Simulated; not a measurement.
# C6H5NO3: geometry at several levels, part 2 of 3

Wanted for C6H5NO3: geometry at several levels.

Gaussian bases. The steps go on from the part before.

## 4. Relaxation, HF/6-31G*

input.yaml reads:

```yaml
crystal:
  periodic: [false, false, false]
  atoms:
    - { symbol: O, position_ang: [2.33017509, 0.43564832, -0.2298354] }
    - { symbol: "N", position_ang: [1.54573903, -0.55162899, -0.23215033] }
    - { symbol: O, position_ang: [1.9327219, -1.7027654, -0.38558024] }
    - { symbol: C, position_ang: [0.13216323, -0.28530518, -0.04326385] }
    - { symbol: C, position_ang: [-0.75993107, -1.37679493, -0.04337302] }
    - { symbol: C, position_ang: [-2.12186175, -1.15705985, 0.13521022] }
    - { symbol: C, position_ang: [-2.59345024, 0.1641715, 0.31505201] }
    - { symbol: C, position_ang: [-1.71918824, 1.24842953, 0.31654367] }
    - { symbol: C, position_ang: [-0.32674034, 1.05737287, 0.13709183] }
    - { symbol: O, position_ang: [0.48285196, 2.111692, 0.14318536] }
    - { symbol: H, position_ang: [-0.33889876, -2.38089402, -0.18729941] }
    - { symbol: H, position_ang: [-2.82286735, -2.0036484, 0.13614709] }
    - { symbol: H, position_ang: [-3.67021872, 0.3435968, 0.45680085] }
    - { symbol: H, position_ang: [-2.07495051, 2.2792999, 0.45546315] }
    - { symbol: H, position_ang: [1.40645578, 1.72047585, -0.00102192] }
basis:
  gaussian: { orbitals: "6-31G*" }
hamiltonian:
  xc: hf
relax:
  f_tol: 0.004
  max_steps: 150
```

Run with:

```console
> dft run input.yaml --threads 4 --pin off --max-ram 10240MiB --backend cpu --events-out ev --progress --plain --runs-dir out
```

What it wrote:

```text
Warning: RAYON_NUM_THREADS=4 ignored (pool sized by the plan → 4); use --threads N
The last accepted step is kept in <dir> (removed where the run ends without a failure and the disk answers)
Engine: dft, x86_64-unknown-linux-gnu
Functional definition: HF
  exchange = exact_x
  correlation = 0
1729 factors; integrals over basis functions are off by at most 4.4e-4 eV
mean field evaluation 1: about -13843.3083 eV, gradient 6.0e1 eV
mean field evaluation 2: about -13843.4918 eV, gradient 6.0e1 eV
mean field evaluation 4: about -13850.9619 eV, gradient 6.7e0 eV
mean field evaluation 8: about -13851.1180 eV, gradient 6.5e-1 eV
mean field -13851.12144636 eV, -509.0193245264 hartree, gradient 1.9e-5 eV, S^2 0.000000; 0 other end points of the search recorded, 0 dependent functions left out
the calculation of the forces begins
reference -13851.12144636 eV, -509.0193245264 hartree; 36, 36 occupied and 124, 124 virtual orbitals, 1729 factors
relax step   1: F+E_penalty+E_count = -13851.12144636 eV  Δ(F+E_penalty+E_count) = +0.000e0 eV  max|allowed force component| = 3.404e0 eV/Å  Δτ_max = 0.0000 Å  (44 SCF iters, accepted)
these checks for a lower state are left out or cut short: starts, cluster_reference, orbital_swaps, neighbouring_geometries, increment
1729 factors; integrals over basis functions are off by at most 4.0e-4 eV
mean field evaluation 16: about -13851.2356 eV, gradient 6.4e-2 eV
mean field -13851.46229744 eV, -509.0318505725 hartree, gradient 3.0e-5 eV, S^2 0.000000; 0 other end points of the search recorded, 0 dependent functions left out
the calculation of the forces begins
reference -13851.46229744 eV, -509.0318505725 hartree; 36, 36 occupied and 124, 124 virtual orbitals, 1729 factors
relax step   2: F+E_penalty+E_count = -13851.46229744 eV  Δ(F+E_penalty+E_count) = -3.409e-1 eV  max|allowed force component| = 1.063e0 eV/Å  Δτ_max = 0.0510 Å  (42 SCF iters, accepted)
these checks for a lower state are left out or cut short: starts, cluster_reference, orbital_swaps, neighbouring_geometries, increment
1729 factors; integrals over basis functions are off by at most 3.9e-4 eV
mean field -13851.52470098 eV, -509.0341438603 hartree, gradient 3.0e-5 eV, S^2 0.000000; 0 other end points of the search recorded, 0 dependent functions left out
the calculation of the forces begins
reference -13851.52470098 eV, -509.0341438603 hartree; 36, 36 occupied and 124, 124 virtual orbitals, 1729 factors
relax step   3: F+E_penalty+E_count = -13851.52470098 eV  Δ(F+E_penalty+E_count) = -6.240e-2 eV  max|allowed force component| = 3.747e-1 eV/Å  Δτ_max = 0.0692 Å  (41 SCF iters, accepted)
these checks for a lower state are left out or cut short: starts, cluster_reference, orbital_swaps, neighbouring_geometries, increment
1729 factors; integrals over basis functions are off by at most 4.0e-4 eV
mean field evaluation 32: about -13851.3849 eV, gradient 1.9e-3 eV
mean field -13851.38492630 eV, -509.0290072357 hartree, gradient 3.3e-5 eV, S^2 0.000000; 0 other end points of the search recorded, 0 dependent functions left out
the calculation of the forces begins
reference -13851.38492630 eV, -509.0290072357 hartree; 36, 36 occupied and 124, 124 virtual orbitals, 1729 factors
relax step   4: F+E_penalty+E_count = -13851.38492630 eV  Δ(F+E_penalty+E_count) = +1.398e-1 eV  max|allowed force component| = 2.452e0 eV/Å  Δτ_max = 0.1779 Å  (39 SCF iters, rejected (line search))
these checks for a lower state are left out or cut short: starts, cluster_reference, orbital_swaps, neighbouring_geometries, increment
1729 factors; integrals over basis functions are off by at most 4.0e-4 eV
mean field -13851.53594704 eV, -509.0345571453 hartree, gradient 2.9e-5 eV, S^2 0.000000; 0 other end points of the search recorded, 0 dependent functions left out
the calculation of the forces begins
reference -13851.53594704 eV, -509.0345571453 hartree; 36, 36 occupied and 124, 124 virtual orbitals, 1729 factors
relax step   5: F+E_penalty+E_count = -13851.53594704 eV  Δ(F+E_penalty+E_count) = -1.125e-2 eV  max|allowed force component| = 2.109e-1 eV/Å  Δτ_max = 0.0843 Å  (41 SCF iters, accepted)
these checks for a lower state are left out or cut short: starts, cluster_reference, orbital_swaps, neighbouring_geometries, increment
1729 factors; integrals over basis functions are off by at most 4.0e-4 eV
mean field -13851.53878437 eV, -509.0346614155 hartree, gradient 4.0e-5 eV, S^2 0.000000; 0 other end points of the search recorded, 0 dependent functions left out
the calculation of the forces begins
reference -13851.53878437 eV, -509.0346614155 hartree; 36, 36 occupied and 124, 124 virtual orbitals, 1729 factors
relax step   6: F+E_penalty+E_count = -13851.53878437 eV  Δ(F+E_penalty+E_count) = -2.837e-3 eV  max|allowed force component| = 2.921e-2 eV/Å  Δτ_max = 0.0194 Å  (41 SCF iters, accepted)
these checks for a lower state are left out or cut short: starts, cluster_reference, orbital_swaps, neighbouring_geometries, increment
1729 factors; integrals over basis functions are off by at most 4.0e-4 eV
mean field -13851.53884120 eV, -509.0346635037 hartree, gradient 2.6e-5 eV, S^2 0.000000; 0 other end points of the search recorded, 0 dependent functions left out
the calculation of the forces begins
reference -13851.53884120 eV, -509.0346635037 hartree; 36, 36 occupied and 124, 124 virtual orbitals, 1729 factors
relax step   7: F+E_penalty+E_count = -13851.53884120 eV  Δ(F+E_penalty+E_count) = -5.682e-5 eV  max|allowed force component| = 4.799e-3 eV/Å  Δτ_max = 0.0019 Å  (31 SCF iters, accepted)
these checks for a lower state are left out or cut short: starts, cluster_reference, orbital_swaps, neighbouring_geometries, increment
1729 factors; integrals over basis functions are off by at most 4.0e-4 eV
mean field -13851.53884353 eV, -509.0346635893 hartree, gradient 4.3e-5 eV, S^2 0.000000; 0 other end points of the search recorded, 0 dependent functions left out
the calculation of the forces begins
reference -13851.53884353 eV, -509.0346635893 hartree; 36, 36 occupied and 124, 124 virtual orbitals, 1729 factors
relax step   8: F+E_penalty+E_count = -13851.53884353 eV  Δ(F+E_penalty+E_count) = -2.331e-6 eV  max|allowed force component| = 1.857e-3 eV/Å  Δτ_max = 0.0004 Å  (27 SCF iters, accepted)
1729 factors; integrals over basis functions are off by at most 4.0e-4 eV
mean field evaluation 64: about -13848.4254 eV, gradient 4.3e1 eV
mean field -13851.53884353 eV, -509.0346635893 hartree, gradient 4.3e-5 eV, S^2 0.000000; 1 other end points of the search recorded, 0 dependent functions left out
the calculation of the forces begins
reference -13851.53884353 eV, -509.0346635893 hartree; 36, 36 occupied and 124, 124 virtual orbitals, 1729 factors
Total energy: -13851.53884353 eV, -509.0346635893 hartree
Atom 0 at     2.313963     0.345722    -0.236260 Å, force    -0.000155     0.000128     0.000085 eV/Å
Atom 1 at     1.533523    -0.576295    -0.233128 Å, force    -0.000254     0.000048    -0.000029 eV/Å
Atom 2 at     1.864534    -1.708236    -0.378667 Å, force     0.000004    -0.000349     0.000008 eV/Å
Atom 3 at     0.131744    -0.284600    -0.043088 Å, force     0.000571     0.000881    -0.000197 eV/Å
Atom 4 at    -0.759056    -1.362777    -0.042057 Å, force    -0.000832    -0.000719     0.000182 eV/Å
Atom 5 at    -2.099566    -1.149857     0.133380 Å, force     0.001276    -0.000331    -0.000281 eV/Å
Atom 6 at    -2.560222     0.158182     0.310608 Å, force     0.000905     0.000916     0.000023 eV/Å
Atom 7 at    -1.694122     1.221393     0.311021 Å, force    -0.001857    -0.000810     0.000078 eV/Å
Atom 8 at    -0.320148     1.026937     0.133472 Å, force     0.000492    -0.000838    -0.000131 eV/Å
Atom 9 at     0.438275     2.112713     0.148461 Å, force     0.001090     0.000228    -0.000093 eV/Å
Atom 10 at    -0.367708    -2.349825    -0.180898 Å, force    -0.000234     0.000055     0.000084 eV/Å
Atom 11 at    -2.784327    -1.976384     0.134407 Å, force    -0.000064    -0.000113    -0.000065 eV/Å
Atom 12 at    -3.610910     0.338569     0.449334 Å, force    -0.000194     0.000180     0.000156 eV/Å
Atom 13 at    -2.037725     2.229043     0.446248 Å, force    -0.000060     0.000481     0.000037 eV/Å
Atom 14 at     1.353747     1.878007     0.020138 Å, force    -0.000688     0.000243     0.000143 eV/Å
Dipole moment:    -0.823143    -0.021731     0.093274 e Å
```

Wall time 55 s (4 threads of Intel Xeon at 2.50GHz (Skylake/Cascade Lake), shared host); peak memory 0.5 GiB.

The steps of the relaxation:

```
step  E - E(step 1) (eV)  largest force component (eV/Å)
   1              0.0000                          3.4044
   2             -0.3409                          1.0632
   3             -0.4033                          0.3747
   4             -0.2635                          2.4517
   5             -0.4145                          0.2109
   6             -0.4173                          0.0292
   7             -0.4174                          0.0048
   8             -0.4174                          0.0019
```

Step 1 is the start. Step 4 was tried and not accepted.

Before: Bond lengths (14 of 15 bonds, heavy atoms first): O1–N2 1.261 Å, N2–O3 1.224 Å, N2–C4 1.451 Å, C4–C5 1.410 Å, C5–C6 1.391 Å, C6–C7 1.414 Å, C7–C8 1.393 Å, C4–C9 1.430 Å, C8–C9 1.417 Å, C9–O10 1.329 Å, C5–H11 1.098 Å, C6–H12 1.099 Å, C7–H13 1.101 Å, C8–H14 1.099 Å. Angles (14 of 22 angles, heavy atoms first): O1–N2–O3 122.7°, O1–N2–C4 117.5°, O3–N2–C4 119.8°, N2–C4–C5 118.3°, N2–C4–C9 120.1°, C5–C4–C9 121.6°, C4–C5–C6 119.8°, C5–C6–C7 119.4°, C6–C7–C8 121.2°, C7–C8–C9 120.8°, C4–C9–C8 117.2°, C4–C9–O10 123.3°, C8–C9–O10 119.4°, C4–C5–H11 117.7°.

After: Bond lengths (14 of 15 bonds, heavy atoms first): O1–N2 1.208 Å, N2–O3 1.188 Å, N2–C4 1.444 Å, C4–C5 1.399 Å, C5–C6 1.369 Å, C6–C7 1.398 Å, C7–C8 1.371 Å, C4–C9 1.398 Å, C8–C9 1.399 Å, C9–O10 1.325 Å, C5–H11 1.071 Å, C6–H12 1.073 Å, C7–H13 1.075 Å, C8–H14 1.073 Å. Angles (14 of 22 angles, heavy atoms first): O1–N2–O3 123.1°, O1–N2–C4 118.2°, O3–N2–C4 118.6°, N2–C4–C5 117.6°, N2–C4–C9 121.3°, C5–C4–C9 121.1°, C4–C5–C6 120.3°, C5–C6–C7 119.0°, C6–C7–C8 121.2°, C7–C8–C9 120.8°, C4–C9–C8 117.6°, C4–C9–O10 125.8°, C8–C9–O10 116.6°, C4–C5–H11 118.5°.

(Part 2 of 3 ends here.)
